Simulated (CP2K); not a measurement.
# SiHSBr (SMILES S[Si]Br), step by step

We compute a geometry optimisation (GFN2-xTB), then vibrational wavenumbers of SiHSBr. 

The results are computed with CP2K 2026.2.

1 further run of the same task is left out (set aside as unsound or not needed).

### Step 1. The molecule

SiHSBr has 4 atoms, charge 0, and is taken as a singlet. SMILES: `S[Si]Br`. All atoms were displaced at random from a relaxed shape. The run starts from this shape.

Bond lengths: S1–Si2 2.157 Å, Si2–Br3 2.262 Å, S1–H4 1.352 Å. Angles: S1–Si2–Br3 96.0°, Si2–S1–H4 90.8°.

### Step 2. A geometry optimisation at GFN2-xTB (run 1)

Contents of gas.inp:

```
&GLOBAL
  PROJECT_NAME gas
  RUN_TYPE GEO_OPT
  PRINT_LEVEL LOW
&END

&FORCE_EVAL
  METHOD QS
  &DFT
    &QS
      METHOD XTB
      EPS_DEFAULT 1.0E-10
      &XTB
        GFN_TYPE TBLITE
        &TBLITE
          METHOD GFN2
        &END
        CHECK_ATOMIC_CHARGES F
      &END
    &END
    &POISSON
      PERIODIC NONE
      POISSON_SOLVER ANALYTIC
    &END
    &SCF
      SCF_GUESS ATOMIC
      EPS_SCF 1.0E-07
      MAX_SCF 150
      ADDED_MOS 2
      &DIAGONALIZATION
        ALGORITHM STANDARD
      &END
      &MIXING
        METHOD DIRECT_P_MIXING
        ALPHA 0.4
      &END
      &SMEAR ON
        METHOD FERMI_DIRAC
        ELECTRONIC_TEMPERATURE [K] 300
      &END
    &END
    &PRINT
      &MOMENTS
        PERIODIC F
        REFERENCE COM
        MAX_MOMENT 1
      &END
      &MULLIKEN OFF
      &END
      &HIRSHFELD OFF
      &END
    &END
  &END
  &SUBSYS
    &CELL
      ABC 13.3 12.1 12
      PERIODIC NONE
    &END
    &COORD
      S      6.338848     7.073018     5.317330
      Si     6.105708     5.216250     6.390112
      Br     8.279121     5.012190     6.982256
      H      5.020880     7.087810     5.017744
    &END
  &END
&END

&MOTION
  &GEO_OPT
    OPTIMIZER BFGS
    MAX_ITER 100
    MAX_FORCE 1.0E-04
    RMS_FORCE 6.7E-05
  &END
  &PRINT
    &TRAJECTORY
      &EACH
        GEO_OPT 1
      &END
    &END
    &FORCES ON
      &EACH
        GEO_OPT 1
      &END
    &END
    &RESTART OFF
    &END
    &RESTART_HISTORY OFF
    &END
  &END
&END
```

Run with:

```console
OMP_NUM_THREADS=1 cp2k.psmp -i gas.inp -o gas.out
```

What it wrote:

```text
CP2K| version string:                                       CP2K version 2026.2
[...]
 GLOBAL| Method name                                                        CP2K
[...]
 GLOBAL| Run type                                                        GEO_OPT
[...]
                             - Atoms:                                          4
[...]
                             - Spherical basis functions:                     28
[...]
 Number of electrons:                                                         18
[...]
  *** SCF run converged in    26 steps ***
[...]
 ENERGY| Total FORCE_EVAL ( QS ) energy [hartree]             -9.591784186799742
[...]
 OPT| Step number                                                              0
[...]
 OPT| Total energy [hartree]                                       -9.5917841868
[...]
 OPT| Step number                                                              4
[...]
 OPT| Total energy [hartree]                                       -9.5926439253
[...]
 OPT| Step number                                                              5
[...]
 OPT| Total energy [hartree]                                       -9.5926439788
[...]
 ***                    GEOMETRY OPTIMIZATION COMPLETED                      ***
[...]
  *** SCF run converged in     1 steps ***
[...]
  Fermi energy:                                                -0.32727912996117
[...]
 TB_DIPOLE| Moment [Debye]         -3.55549534      -1.78280276       0.30785516
 TB_DIPOLE| Derivative [a.u.]       0.00000000       0.00000000       0.00000000
 ENERGY| Total FORCE_EVAL ( QS ) energy [hartree]             -9.592643978783631
[...]
```

Run time: 0.34 s. Hardware: 1 thread of Arm Neoverse V2, shared host.

The path in brief:

```csv
step,energy from the first frame kept (eV),largest force (eV/Å)
1,0.0000,0.3468
2,-0.0060,0.0467
3,-0.0061,0.0331
4,-0.0062,0.0067
5,-0.0062,0.0015
6,-0.0062,0.0015
```

After the run. Bond lengths: S1–Si2 2.174 Å, Si2–Br3 2.256 Å, S1–H4 1.328 Å. Angles: S1–Si2–Br3 98.3°, Si2–S1–H4 95.0°.

### Step 3. Vibrational wavenumbers at GFN2-xTB (run 2)

Contents of run.inp:

```
&global
  project_name run
  run_type VIBRATIONAL_ANALYSIS
  print_level LOW
&end global
&force_eval
  method QUICKSTEP
  &dft
    &qs
      method XTB
      eps_default 1.0E-10
      &xtb
        gfn_type TBLITE
        &tblite
          method GFN2
        &end tblite
        check_atomic_charges F
      &end xtb
    &end qs
    # cluster boundary conditions
    &poisson
      periodic NONE
      poisson_solver ANALYTIC
    &end poisson
    &scf
      scf_guess ATOMIC
      eps_scf 1.0E-08
      max_scf 150
      added_mos 2
      &diagonalization
        algorithm STANDARD
      &end diagonalization
      &mixing
        method DIRECT_P_MIXING
        alpha 0.4
      &end mixing
      &smear ON
        method FERMI_DIRAC
        electronic_temperature [K] 300
      &end smear
    &end scf
    &print
      &moments
        periodic F
        reference COM
        max_moment 1
      &end moments
      &mulliken OFF
      &end mulliken
      &hirshfeld OFF
      &end hirshfeld
    &end print
  &end dft
  # structure
  &subsys
    &cell
      abc 13.3 12.1 12
      periodic NONE
    &end cell
    &coord
      S      6.291628     7.063205     5.311443
      Si     6.130785     5.192883     6.408514
      Br     8.296000     4.978099     7.006371
      H      5.004000     7.121901     4.993628
    &end coord
  &end subsys
&end force_eval
&vibrational_analysis
  dx 0.01
  intensities T
  nproc_rep 1
  # extra output
  &print
    &program_run_info ON
    &end program_run_info
  &end print
&end vibrational_analysis
```

Run with:

```console
OMP_NUM_THREADS=1 cp2k.psmp -i run.inp > run.out 2>&1
```

What it wrote:

```text
CP2K| version string:                                       CP2K version 2026.2
[...]
 GLOBAL| Method name                                                        CP2K
[...]
 GLOBAL| Run type                                           VIBRATIONAL_ANALYSIS
[...]
                             - Atoms:                                          4
[...]
                             - Spherical basis functions:                     28
[...]
  Dipole moment [Debye]
    X=   -0.00290410 Y=   -0.00071397 Z=    0.00802906     Total=     0.00856792
 VIB|
[...]
 VIB|Frequency (cm^-1)  1.3135602906E+02    2.5063268678E+02    3.6347866234E+02
 VIB|IR int (KM/Mole)   7.3368257949E-01    1.7480086593E+01    1.1986368785E+02
[...]
 VIB|Frequency (cm^-1)  4.6782090194E+02    7.1612962654E+02    2.4439827059E+03
 VIB|IR int (KM/Mole)   8.6543365275E+01    2.3660224981E+01    2.3967071775E+01
[...]
```

It took 0.78 s on 1 thread of Arm Neoverse V2, shared host.

### Step 4. Outcome

```
                                                  quantity        value
                  run 1, GFN2-xTB: total energy at the end  -9.59264 Eh
run 1, GFN2-xTB: dipole moment (from atomic charges alone)       3.99 D
               run 2, GFN2-xTB: lowest harmonic wavenumber     131 cm⁻¹
              run 2, GFN2-xTB: highest harmonic wavenumber    2444 cm⁻¹
                        run 2, GFN2-xTB: zero-point energy  26.2 kJ/mol
```

In words: The dipole (run 1, GFN2-xTB) comes from point charges on the atoms alone, without atomic dipoles, so it is partial. The optimisation (run 1, GFN2-xTB) took 5 steps and changed the energy by -0.023 eV. All 6 modes (run 2, GFN2-xTB) are real, so the shape is a minimum at this level.
